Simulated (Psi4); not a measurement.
# InN2H4 (SMILES [NH2][In][NH2]): UB3LYP/def2-SVPD (core potential)

What is the vertical ionisation energy of InN2H4 at UB3LYP/def2-SVPD (core potential)? 

The calculation is run with Psi4 1.11.

**1. The structure to begin with**

InN2H4 has 7 atoms, charge 0, and is taken as a doublet. SMILES: `[NH2][In][NH2]`. Geometry: a GFN2-xTB relaxation, a rough one for these elements and not checked as a minimum. This is one conformer, not always the lowest.

Bond lengths: N1–In2 2.185 Å, In2–N3 2.185 Å, N1–H4 1.017 Å, N1–H5 1.018 Å, N3–H6 1.017 Å, N3–H7 1.017 Å. Angles: N1–In2–N3 105.4°, In2–N1–H4 115.9°, In2–N1–H5 106.6°, In2–N3–H6 115.8°, In2–N3–H7 106.7°, H4–N1–H5 105.6°, H6–N3–H7 105.5°.

**2. The energy at UB3LYP/def2-SVPD (core potential)**

h4inn2.xyz

```xyz
7
H4InN2
N     -1.589070     0.545230    -0.462220
In    -0.360410    -0.437980     1.053550
N      1.666770    -0.453800     0.238780
H     -2.594820     0.480500    -0.328850
H     -1.399520     0.071270    -1.342680
H      2.404170    -0.704450     0.892740
H      1.872890     0.499240    -0.051330
```

run.py

```python
import numpy as np
from ase.calculators.psi4 import Psi4
from ase.io import read

mol = read('h4inn2.xyz')
calc = Psi4(atoms=mol, method='b3lyp', basis='def2-SVPD', memory='1600MB', num_threads=1, charge=0, multiplicity=2, label='h4inn2', reference='uks')
calc.psi4.set_options({'puream': True, 'e_convergence': 1e-09, 'd_convergence': 1e-08, 'scf_type': 'pk', 'dft_radial_points': 99, 'dft_spherical_points': 590, 'maxiter': 200})
mol.calc = calc

print(f'energy: {mol.get_potential_energy():.6f} eV')
```

On the command line:

```sh
python run.py
```

h4inn2.dat (excerpt; [...] marks lines left out):

```text
[...]
    !!!  WARNING: ECP capability is in beta. Please check occupations closely.  !!!
[...]
  Running in c1 symmetry.
[...]
  Nuclear repulsion =  114.515836907172499
[...]
  Multiplicity = 2
[...]
  Nalpha       = 20
  Nbeta        = 19
[...]
    Number of basis functions: 104
[...]
   @UKS iter   1:  -301.34891917164856   -6.87823e-01   1.14032e-02 ADIIS/DIIS
[...]
   @UKS iter  14:  -302.02280961765518   -5.57066e-12   5.73975e-09 DIIS
[...]
   @S^2 Observed:                7.602570574E-01
[...]
    Orbital Energies [Eh]
    ---------------------
    Alpha Occupied:
       1A    -14.312690     2A    -14.312549     3A     -4.662842
       4A     -3.069265     5A     -3.063980     6A     -3.060546
       7A     -0.819813     8A     -0.818682     9A     -0.754238
      10A     -0.752974    11A     -0.751576    12A     -0.745586
      13A     -0.739810    14A     -0.459612    15A     -0.454158
      16A     -0.409303    17A     -0.335612    18A     -0.276543
      19A     -0.270330    20A     -0.210789
    Alpha Virtual:
      21A     -0.051534    22A     -0.003334    23A      0.001965
      24A      0.021712    25A      0.059858    26A      0.062202
[...]
  @UKS Final Energy:  -302.02280961765518
   => Energetics <=
    Nuclear Repulsion Energy =            114.5158369071724991
    One-Electron Energy =                -714.3898545618413891
    Two-Electron Energy =                 323.8301804348122346
    DFT Exchange-Correlation Energy =     -25.9789723977985112
    Empirical Dispersion Energy =           0.0000000000000000
    VV10 Nonlocal Energy =                  0.0000000000000000
    Total Energy =                       -302.0228096176551844
[...]
 Multipole Moments:
 ------------------------------------------------------------------------------------
     Multipole            Electronic (a.u.)      Nuclear  (a.u.)        Total (a.u.)
 ------------------------------------------------------------------------------------
 L = 1.  Multiply by 2.5417464519 to convert [e a0] to [Debye]
 Dipole X            :         -7.5006624            7.3415588           -0.1591036
 Dipole Y            :         -9.0936788            8.9072298           -0.1864491
 Dipole Z            :         21.8981616          -21.4430077            0.4551538
 Magnitude           :                                                    0.5169548
[...]
```

Standard output:

```text
energy: -8218.459261 eV
```

Wall time 27 s (1 thread of Intel Xeon 6975P-C (Granite Rapids), shared host); peak memory 0.72 GiB.

**3. The singlet cation at the same level**

h4inn2.py

```python
import psi4

psi4.set_memory(1600000000)
psi4.set_num_threads(1)
psi4.set_output_file('run.log', False)

molecule = psi4.geometry("""
1 1
N
In 1 2.184918
N 2 2.184848 1 105.44453
H 1 1.016617 2 115.89106 3 168.62104
H 1 1.017731 4 105.55121 2 117.70487
H 3 1.01698 2 115.7691 1 167.97402
H 3 1.017317 6 105.50715 2 117.73052
symmetry c1
no_reorient
no_com
""")

psi4.set_options({
    'reference': 'rks',
    'puream': True,
    'e_convergence': 1e-09,
    'd_convergence': 1e-08,
    'scf_type': 'pk',
    'dft_radial_points': 99,
    'dft_spherical_points': 590,
})

result, w = psi4.energy('b3lyp/def2-SVPD', return_wfn=True)
psi4.oeprop(w, 'MAYER_INDICES', 'WIBERG_LOWDIN_INDICES', 'LOWDIN_CHARGES')
print('E =', round(result, 9))
```

On the command line:

```sh
python h4inn2.py
```

run.log (excerpt; [...] marks lines left out):

```text
[...]
    !!!  WARNING: ECP capability is in beta. Please check occupations closely.  !!!
[...]
  Running in c1 symmetry.
[...]
  Nuclear repulsion =  114.515828976244876
[...]
  Multiplicity = 1
[...]
  Nalpha       = 19
  Nbeta        = 19
[...]
    Number of basis functions: 104
[...]
   @RKS iter   1:  -301.17319367733404   -5.26264e-01   1.02929e-02 DIIS/ADIIS
[...]
   @RKS iter  12:  -301.73020747862313   -1.13118e-10   9.65437e-09 DIIS
[...]
    Orbital Energies [Eh]
    ---------------------
    Doubly Occupied:
       1A    -14.549400     2A    -14.549238     3A     -4.918049
       4A     -3.323317     5A     -3.321216     6A     -3.315150
       7A     -1.045372     8A     -1.040704     9A     -1.008428
      10A     -1.006494    11A     -1.003490    12A     -0.993060
      13A     -0.984752    14A     -0.674717    15A     -0.669131
      16A     -0.628621    17A     -0.553317    18A     -0.487590
      19A     -0.471302
[...]
  @RKS Final Energy:  -301.73020747862313
   => Energetics <=
    Nuclear Repulsion Energy =            114.5158289762448760
    One-Electron Energy =                -705.0953177097406979
    Two-Electron Energy =                 314.5905998891349782
    DFT Exchange-Correlation Energy =     -25.7413186342622815
    Empirical Dispersion Energy =           0.0000000000000000
    VV10 Nonlocal Energy =                  0.0000000000000000
    Total Energy =                       -301.7302074786231287
[...]
 Multipole Moments:
 ------------------------------------------------------------------------------------
     Multipole            Electronic (a.u.)      Nuclear  (a.u.)        Total (a.u.)
 ------------------------------------------------------------------------------------
 L = 1.  Multiply by 2.5417464519 to convert [e a0] to [Debye]
 Dipole X            :         -0.0032526            0.0046716            0.0014190
 Dipole Y            :         19.6569889          -19.3728741            0.2841147
 Dipole Z            :         14.9672692          -14.7557348            0.2115344
 Magnitude           :                                                    0.3542175
[...]
```

On the terminal:

```text
E = -301.730207479
```

Wall time 15 s (1 thread of Intel Xeon 6975P-C (Granite Rapids), shared host); peak memory 0.7 GiB.

**4. What came out**

Level: UB3LYP/def2-SVPD (core potential).

```
                                          quantity          value
                      doublet InN2H4: total energy  -302.02281 Eh
                     doublet InN2H4: dipole moment         1.31 D
doublet InN2H4: HOMO energy (highest over α and β)       -5.74 eV
 doublet InN2H4: LUMO energy (lowest over α and β)       -3.59 eV
                              doublet InN2H4: ⟨S²⟩          0.760
                      singlet cation: total energy  -301.73021 Eh
                       singlet cation: HOMO energy      -12.82 eV
                       singlet cation: LUMO energy      -10.20 eV
                     singlet cation: HOMO–LUMO gap        2.62 eV
vertical ionisation energy (to the singlet cation)       7.962 eV
```

**Reading.** Removing an electron at fixed nuclei costs 7.96 eV (768 kJ/mol). Only the singlet of the ionised species was computed; a triplet could lie lower.
